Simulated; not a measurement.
**CoAg2SnS4 (element-swapped structure): how the settings move a single-point run**

How sensitive is a single-point run of CoAg2SnS4 (element-swapped structure) to its settings? A reference run comes first, then four runs with altered input.

Computed with an electronic-structure code (reference: DFT r2SCAN, plane waves, PAW, scalar-relativistic, no spin polarisation, unless a step's input says otherwise).

## (1) The structure to begin with

It takes space group I-42m (No. 121, tetragonal). The conventional cell has a = 5.789 Å, b = 5.789 Å, c = 11.054 Å, α = 90.00°, β = 90.00°, γ = 90.00°. Co (site symmetry -42m) is surrounded by 4 S at 2.48 Å. Sn (site symmetry -42m) has 4 S at 2.55 Å as nearest neighbours. Ag (site symmetry -4) is surrounded by 4 S at 2.43 Å. S (site symmetry m) has 2 Ag at 2.43 Å and 1 Co at 2.48 Å and 1 Sn at 2.55 Å as nearest neighbours.

Structure file:

```cif
data_structure
_symmetry_space_group_name_H-M 'I-42m'
_symmetry_Int_Tables_number 121
_cell_length_a 5.7892
_cell_length_b 5.7892
_cell_length_c 11.0540
_cell_angle_alpha 90.000
_cell_angle_beta 90.000
_cell_angle_gamma 90.000
_cell_volume 370.48
loop_
_atom_site_label
_atom_site_type_symbol
_atom_site_symmetry_multiplicity
_atom_site_Wyckoff_symbol
_atom_site_fract_x
_atom_site_fract_y
_atom_site_fract_z
_atom_site_occupancy
Co1 Co 2 a 0.00000 0.00000 0.00000 1
Sn1 Sn 2 b 0.50000 0.50000 0.00000 1
Ag1 Ag 4 d 0.00000 0.50000 0.75000 1
S1 S 8 i 0.74500 0.74500 0.63200 1
```

## (2) The reference run

input.yaml

```yaml
crystal:
  lattice:
    - [0.0, 5.78923257, 0.0]
    - [5.78923257, 0.0, 0.0]
    - [2.89461628, 2.89461628, -5.52700192]
  atoms:
    - { symbol: Co, position: [0.0, 0.0, 0.0] }
    - { symbol: Sn, position: [0.5, 0.5, 0.0] }
    - { symbol: Ag, position: [0.25, 0.75, 0.5] }
    - { symbol: Ag, position: [0.75, 0.25, 0.5] }
    - { symbol: S, position: [0.377, 0.377, 0.736] }
    - { symbol: S, position: [0.623, 0.113, 0.264] }
    - { symbol: S, position: [0.887, 0.887, 0.736] }
    - { symbol: S, position: [0.113, 0.623, 0.264] }
  symmetry: { tolerance: 0.0003 }
kpoints:
  mp_grid: { grid: [4, 4, 4], shift: [0, 0, 0] }
magnetization:
  spin_polarized: false
scf:
  occupations: { method: fermi_dirac, width: 0.1237 }
hamiltonian:
  pseudopotentials: { kind: paw }
  xc: r2scan
basis:
  ecutwfc: 500
output:
  forces: true
  stress: true
  eigenvalues: true
```

The run is started by

```console
$ dft run input.yaml --threads 1 --pin off --max-ram 2560MiB --backend cpu --events-out ev --progress --plain --runs-dir out
```

What it wrote, cut to the lines that bear on the results:

```text
Warning: RAYON_NUM_THREADS=1 ignored (pool sized by the plan → 1); use --threads N
band count auto-derived: 57 (N_el = 93.0; filled up to band 47; 56 by the electrons, moments and atoms)
[...]
Pseudopotentials: kind: paw
Pseudopotential: Co, paw, valence charge 17, recommended cutoff 500 eV (meta_gga), Co.paw
Pseudopotential: Sn, paw, valence charge 14, recommended cutoff 500 eV (meta_gga), Sn.paw
Pseudopotential: Ag, paw, valence charge 19, recommended cutoff 500 eV (meta_gga), Ag.paw
Pseudopotential: S, paw, valence charge 6, recommended cutoff 500 eV (meta_gga), S.paw
Functional definition: r2SCAN
[...]
Crystal: 8 atoms, lattice volume = 185.239 Å³
Basis set: ecut = 500 eV, 4749 PW (Γ), exchange–correlation on 180×180×216 points (64 copies of the dense FFT grid, shifted against one another)
Bands: 57, of which v1, the nominal top of the filled ones, is band 47 counted from 1 (46 counted from 0)
Symmetry: 8 space group operations
Space group: I-42m (ITA 121), of the structure as read, at distance tolerance 1.7e-3 Å
k-points: 13 of 64 (time reversal used)
[...]
SCF iter   1: F=—  HF=-30001.481537 eV  |F-HF|=—  |Δ(HF+E_count)|=         —  Δρ=1.10e-2  dr2=1.69e-1  dr2_τ=8.27e-2  ethr=1.77e-3  ⟨swp⟩=6.9  Hψ=3000  notcnv=0  defer=7
[...]
SCF iter   9: F=-30001.538465 eV  HF=-30001.538465 eV  |F-HF|=1.66e-8  |Δ(HF+E_count)|=   8.15e-8  Δρ=4.18e-6  dr2=2.06e-8  dr2_τ=6.15e-10  ethr=1.08e-10  ⟨swp⟩=10.0  Hψ=3079  notcnv=0
[...]
SCF converged after 9 iterations
Free energy (F): -30001.538465 eV
[...]
E sigma→0 (E₀):  -30001.333845 eV
Entropy (-TS):   -0.409239 eV (-51.155 meV/atom)
Fermi energy:    7.538737 eV
[...]
--- Forces (eV/Å), atoms counted from 1 ---
  atom   1  Co    -0.00000000     0.00000000     0.00000000
  atom   2  Sn    -0.00000000     0.00000000    -0.00000000
  atom   3  Ag    -0.00000000    -0.00000000    -0.00000000
  atom   4  Ag     0.00000000    -0.00000000    -0.00000000
  atom   5  S     -0.47364715    -0.47364715    -1.83798657
  atom   6  S     -0.47364714     0.47364715     1.83798657
  atom   7  S      0.47364714     0.47364714    -1.83798657
  atom   8  S      0.47364715    -0.47364714     1.83798657
[...]
--- Stress (GPa, compression-positive) ---
       -2.790259       0.000000      -0.000000
        0.000000      -2.790259      -0.000000
       -0.000000      -0.000000      -3.129737
  P = ⅓ Tr σ = -2.9034 GPa (-29.034 kbar)
--- Band table (eV; the first three rows and the last of 13) ---
[...]
```

Run time: 14 s. Hardware: 1 thread of Intel Xeon 6975P-C (Granite Rapids), shared host; peak memory 0.97 GiB.

## (3) Changing settings: mp_grid.grid [5, 5, 5], ecutrho_ratio 4, accuracy low

input.yaml: that of step 2 with these lines changed.

```diff
@@ -16,3 +16,3 @@
 kpoints:
-  mp_grid: { grid: [4, 4, 4], shift: [0, 0, 0] }
+  mp_grid: { grid: [5, 5, 5], shift: [0, 0, 0] }
 magnetization:
@@ -26,2 +26,3 @@
   ecutwfc: 500
+  ecutrho_ratio: 4
 output:
@@ -30 +31,2 @@
   eigenvalues: true
+accuracy: low
```

The run is started by

```console
$ dft run input.yaml --threads 1 --pin off --max-ram 2560MiB --backend cpu --events-out ev --progress --plain --runs-dir out
```

What it wrote, cut to the lines that bear on the results:

```text
settings of this run that can trade accuracy for cost: accuracy: low. Do not mix this run's numbers with those of runs without the same settings; the input reference describes each key
Warning: RAYON_NUM_THREADS=1 ignored (pool sized by the plan → 1); use --threads N
band count auto-derived: 57 (N_el = 93.0; filled up to band 47; 56 by the electrons, moments and atoms)
[...]
Pseudopotentials: kind: paw
Pseudopotential: Co, paw, valence charge 17, recommended cutoff 500 eV (meta_gga), Co.paw
Pseudopotential: Sn, paw, valence charge 14, recommended cutoff 500 eV (meta_gga), Sn.paw
Pseudopotential: Ag, paw, valence charge 19, recommended cutoff 500 eV (meta_gga), Ag.paw
Pseudopotential: S, paw, valence charge 6, recommended cutoff 500 eV (meta_gga), S.paw
Functional definition: r2SCAN
[...]
Crystal: 8 atoms, lattice volume = 185.239 Å³
[...]
E sigma→0 (E₀):  -30001.334678 eV
Entropy (-TS):   -0.407744 eV (-50.968 meV/atom)
Fermi energy:    7.534481 eV
[...]
--- Forces (eV/Å), atoms counted from 1 ---
  atom   1  Co    -0.00000000     0.00000000     0.00000000
  atom   2  Sn     0.00000000    -0.00000000    -0.00000000
  atom   3  Ag     0.00000000    -0.00000000    -0.00000000
  atom   4  Ag     0.00000000    -0.00000000    -0.00000000
  atom   5  S     -0.47336524    -0.47336524    -1.83783164
  atom   6  S     -0.47336524     0.47336524     1.83783164
  atom   7  S      0.47336524     0.47336524    -1.83783164
  atom   8  S      0.47336524    -0.47336524     1.83783164
[...]
--- Stress (GPa, compression-positive) ---
       -2.779616       0.000000      -0.000000
        0.000000      -2.779616      -0.000000
       -0.000000      -0.000000      -3.135981
  P = ⅓ Tr σ = -2.8984 GPa (-28.984 kbar)
--- Band table (eV; the first three rows and the last of 18) ---
[...]
settings of this run that can trade accuracy for cost: accuracy: low. Do not mix this run's numbers with those of runs without the same settings; the input reference describes each key
```

Run time: 17 s. Hardware: 1 thread of Intel Xeon 6975P-C (Granite Rapids), shared host; peak memory 0.73 GiB.

Changing the k-point mesh, numerical grids and accuracy level hardly moves the energy: 0.0 meV/atom.

## (4) Changed: chi_scale 0.1

input.yaml: that of step 2 with these lines changed.

```diff
@@ -21,2 +21,3 @@
   occupations: { method: fermi_dirac, width: 0.1237 }
+  initial_density: { chi_scale: 0.1 }
 hamiltonian:
@@ -30 +31,5 @@
   eigenvalues: true
+  write_density: true
+  write_potential: true
+  elf: true
+  volumetric_format: npy
```

The run is started by

```console
$ dft run input.yaml --threads 1 --pin off --max-ram 2560MiB --backend cpu --events-out ev --progress --plain --runs-dir out
```

What it wrote, cut to the lines that bear on the results:

```text
Warning: RAYON_NUM_THREADS=1 ignored (pool sized by the plan → 1); use --threads N
band count auto-derived: 57 (N_el = 93.0; filled up to band 47; 56 by the electrons, moments and atoms)
[...]
Pseudopotentials: kind: paw
Pseudopotential: Co, paw, valence charge 17, recommended cutoff 500 eV (meta_gga), Co.paw
Pseudopotential: Sn, paw, valence charge 14, recommended cutoff 500 eV (meta_gga), Sn.paw
Pseudopotential: Ag, paw, valence charge 19, recommended cutoff 500 eV (meta_gga), Ag.paw
Pseudopotential: S, paw, valence charge 6, recommended cutoff 500 eV (meta_gga), S.paw
Functional definition: r2SCAN
[...]
Crystal: 8 atoms, lattice volume = 185.239 Å³
Basis set: ecut = 500 eV, 4749 PW (Γ), exchange–correlation on 180×180×216 points (64 copies of the dense FFT grid, shifted against one another)
Bands: 57, of which v1, the nominal top of the filled ones, is band 47 counted from 1 (46 counted from 0)
[...]
SCF converged after 11 iterations
Free energy (F): -30001.538465 eV
[...]
E sigma→0 (E₀):  -30001.333845 eV
Entropy (-TS):   -0.409239 eV (-51.155 meV/atom)
Fermi energy:    7.538717 eV
[...]
--- Forces (eV/Å), atoms counted from 1 ---
  atom   1  Co    -0.00000000     0.00000000     0.00000000
  atom   2  Sn    -0.00000000    -0.00000000    -0.00000000
  atom   3  Ag    -0.00000000    -0.00000000    -0.00000000
  atom   4  Ag     0.00000000    -0.00000000    -0.00000000
  atom   5  S     -0.47364552    -0.47364552    -1.83800042
  atom   6  S     -0.47364552     0.47364552     1.83800043
  atom   7  S      0.47364552     0.47364552    -1.83800043
  atom   8  S      0.47364552    -0.47364552     1.83800043
[...]
--- Stress (GPa, compression-positive) ---
       -2.790225       0.000000      -0.000000
        0.000000      -2.790225      -0.000000
       -0.000000      -0.000000      -3.129597
  P = ⅓ Tr σ = -2.9033 GPa (-29.033 kbar)
--- Band table (eV; the first three rows and the last of 13) ---
[...]
```

It took 21 s on 1 thread of Intel Xeon 6975P-C (Granite Rapids), shared host; peak memory 0.95 GiB.

With the changed start the energy agrees within 0.5 meV/atom.

## (5) Changing settings: occupations.method cold, occupations.width 0.1, hubbard.sites [{species: Co, l: d, u_eff: 5.0}], hubbard.double_counting fll

input.yaml: that of step 2 with these lines changed.

```diff
@@ -20,3 +20,3 @@
 scf:
-  occupations: { method: fermi_dirac, width: 0.1237 }
+  occupations: { method: cold, width: 0.1 }
 hamiltonian:
@@ -24,2 +24,3 @@
   xc: r2scan
+  hubbard: { sites: [{ species: Co, l: d, u_eff: 5.0 }], double_counting: fll }
 basis:
```

The run is started by

```console
$ dft run input.yaml --threads 1 --pin off --max-ram 2560MiB --backend cpu --events-out ev --progress --plain --runs-dir out
```

What it wrote, cut to the lines that bear on the results:

```text
Warning: RAYON_NUM_THREADS=1 ignored (pool sized by the plan → 1); use --threads N
Co: projections on atomic orbitals take those of the free atom [Ne] 3s2 3p6 3d7 4s2, of charge +0.00 (hamiltonian.pseudopotentials.projection_atoms); the dataset's partial waves leave at most 1.4e-6 of an orbital's norm unspanned inside its sphere
Sn: projections on atomic orbitals take those of the free atom [Kr] 4d10 5s2 5p2, of charge +0.00 (hamiltonian.pseudopotentials.projection_atoms); the dataset's partial waves leave at most 5.0e-6 of an orbital's norm unspanned inside its sphere
Ag: projections on atomic orbitals take those of the free atom [Ar 3d10] 4s2 4p6 4d10 5s1, of charge +0.00 (hamiltonian.pseudopotentials.projection_atoms); the dataset's partial waves leave at most 1.2e-5 of an orbital's norm unspanned inside its sphere
[...]
Free energy (F): -29998.886070 eV
[...]
E sigma→0 (E₀):  -29998.885953 eV
Entropy (-TS):   -0.000350 eV (-0.044 meV/atom)
Fermi energy:    7.048592 eV
[...]
--- Forces (eV/Å), atoms counted from 1 ---
  atom   1  Co    -0.00000000     0.00000000    -0.00000000
  atom   2  Sn    -0.00000000    -0.00000000    -0.00000000
  atom   3  Ag    -0.00000000     0.00000000    -0.00000000
  atom   4  Ag    -0.00000000    -0.00000000    -0.00000000
  atom   5  S      0.00055248     0.00055248    -1.80102776
  atom   6  S      0.00055248    -0.00055248     1.80102776
  atom   7  S     -0.00055248    -0.00055248    -1.80102776
  atom   8  S     -0.00055248     0.00055248     1.80102776
[...]
--- Stress (GPa, compression-positive) ---
       -1.871096       0.000000      -0.000000
        0.000000      -1.871096      -0.000000
       -0.000000      -0.000000      -2.700507
  P = ⅓ Tr σ = -2.1476 GPa (-21.476 kbar)
--- Band table (eV; the first three rows and the last of 13) ---
[...]
Occupation matrices written to <dir>
```

Wall time 28 s (1 thread of Intel Xeon 6975P-C (Granite Rapids), shared host); peak memory 1.1 GiB.

Changing the smearing and Hubbard U moves the energy by +306.0 meV/atom (σ→0 values), and the pressure goes from -2.9 to -2.1 GPa and the largest force goes from 1.96 to 1.80 eV/Å. The U term adds an energy of its own, so the shift says nothing about which run is better. Cost: 17 SCF cycles against 9, 28 s against 14 s.

## (6) Changing settings: eigensolver.kind davidson

input.yaml: that of step 2 with these lines changed.

```diff
@@ -21,2 +21,3 @@
   occupations: { method: fermi_dirac, width: 0.1237 }
+  eigensolver: { kind: davidson }
 hamiltonian:
```

The run is started by

```console
$ dft run input.yaml --threads 1 --pin off --max-ram 2560MiB --backend cpu --events-out ev --progress --plain --runs-dir out
```

What it wrote, cut to the lines that bear on the results:

```text
Warning: RAYON_NUM_THREADS=1 ignored (pool sized by the plan → 1); use --threads N
band count auto-derived: 57 (N_el = 93.0; filled up to band 47; 56 by the electrons, moments and atoms)
[...]
Pseudopotentials: kind: paw
Pseudopotential: Co, paw, valence charge 17, recommended cutoff 500 eV (meta_gga), Co.paw
Pseudopotential: Sn, paw, valence charge 14, recommended cutoff 500 eV (meta_gga), Sn.paw
Pseudopotential: Ag, paw, valence charge 19, recommended cutoff 500 eV (meta_gga), Ag.paw
Pseudopotential: S, paw, valence charge 6, recommended cutoff 500 eV (meta_gga), S.paw
Functional definition: r2SCAN
[...]
Crystal: 8 atoms, lattice volume = 185.239 Å³
Basis set: ecut = 500 eV, 4749 PW (Γ), exchange–correlation on 180×180×216 points (64 copies of the dense FFT grid, shifted against one another)
Bands: 57, of which v1, the nominal top of the filled ones, is band 47 counted from 1 (46 counted from 0)
[...]
SCF converged after 11 iterations
Free energy (F): -30001.538465 eV
[...]
E sigma→0 (E₀):  -30001.333843 eV
Entropy (-TS):   -0.409243 eV (-51.155 meV/atom)
Fermi energy:    7.538788 eV
[...]
--- Forces (eV/Å), atoms counted from 1 ---
  atom   1  Co    -0.00000000     0.00000000     0.00000000
  atom   2  Sn    -0.00000000    -0.00000000    -0.00000000
  atom   3  Ag    -0.00000000    -0.00000000    -0.00000000
  atom   4  Ag     0.00000000    -0.00000000    -0.00000000
  atom   5  S     -0.47366470    -0.47366470    -1.83799412
  atom   6  S     -0.47366470     0.47366470     1.83799412
  atom   7  S      0.47366470     0.47366470    -1.83799412
  atom   8  S      0.47366470    -0.47366470     1.83799412
[...]
--- Stress (GPa, compression-positive) ---
       -2.790309       0.000000      -0.000000
        0.000000      -2.790309      -0.000000
       -0.000000      -0.000000      -3.129832
  P = ⅓ Tr σ = -2.9035 GPa (-29.035 kbar)
--- Band table (eV; the first three rows and the last of 13) ---
[...]
```

Wall time 25 s (1 thread of Intel Xeon 6975P-C (Granite Rapids), shared host); peak memory 0.99 GiB.

With the changed solver the energy agrees within 0.5 meV/atom. Cost: 11 SCF cycles against 9, 25 s against 14 s.

## (7) Side by side

| run | ending | energy change | pressure (GPa) | gap (eV) | force (eV/Å) | cycles | time |
| --- | --- | --- | --- | --- | --- | --- | --- |
| reference | converged | 0 | -2.9 | 0.00 | 1.96 | 9 | 14 s |
| 1: mp_grid.grid [5, 5, 5], ecutrho_ratio 4, accuracy low | converged | 0.0 meV/atom | -2.9 | 0.00 | 1.96 | 9 | 17 s |
| 2: chi_scale 0.1 | converged | 0.0 meV/atom | -2.9 | 0.00 | 1.96 | 11 | 21 s |
| 3: occupations.method cold, occupations.width 0.1, hubbard.sites [{species: Co, l: d, u_eff: 5.0}], hubbard.double_counting fll | converged | +306.0 meV/atom (σ→0) (U changed: no physical gain or loss) | -2.1 | 0.00 | 1.80 | 17 | 28 s |
| 4: eigensolver.kind davidson | converged | 0.0 meV/atom | -2.9 | 0.00 | 1.96 | 11 | 25 s |

Times don't compare one to one where runs were asked for different outputs or read a saved state (see the inputs); cycles may leave out searches for a lower state.

Residual by cycle in the longest SCF loop of each run; runs are numbered as in the table. The quantity is the density residual dr2, in eV.

| cycle | reference | run 1 | run 2 | run 3 | run 4 |
| --- | --- | --- | --- | --- | --- |
| 1 | 0.169 | 0.161 | 84.9 | 87.1 | 0.161 |
| 2 | 0.094 | 0.0905 | 574 | 830 | 0.0955 |
| 4 | 0.0153 | 0.0145 | 0.537 | 1.11 | 0.0256 |
| 5 | 0.00133 | 0.00109 | 0.568 | 5.02 | 4.1e-4 |
| 7 | 1.4e-6 | 1.5e-6 | 0.0165 | 1.21 | 4.7e-6 |
| 8 | 2.1e-7 | 1.4e-7 | 4.3e-5 | 0.175 | 4.6e-6 |
| 10 | - | - | 1.4e-6 | 0.00649 | 1.0e-7 |
| 11 | - | - | 3.8e-8 | 7.1e-4 | 1.8e-8 |
| 13 | - | - | - | 3.1e-4 | - |
| 14 | - | - | - | 1.2e-5 | - |
| 16 | - | - | - | 8.5e-7 | - |
| 17 | - | - | - | 6.5e-8 | - |

What this shows: Of the converged runs whose energies compare with the reference's, none moves it noticeably. A changed U is a change of model: its shifts are not errors of convergence. The reference has no spin polarisation; with Co present, a magnetic state may lie lower.

The reference has limits of its own: its mesh is coarse for a cell with so small a gap or none; the cell is far from equilibrium (forces up to 2.0 eV/Å), so its values aren't those of the relaxed material; the structure is made up and not relaxed.
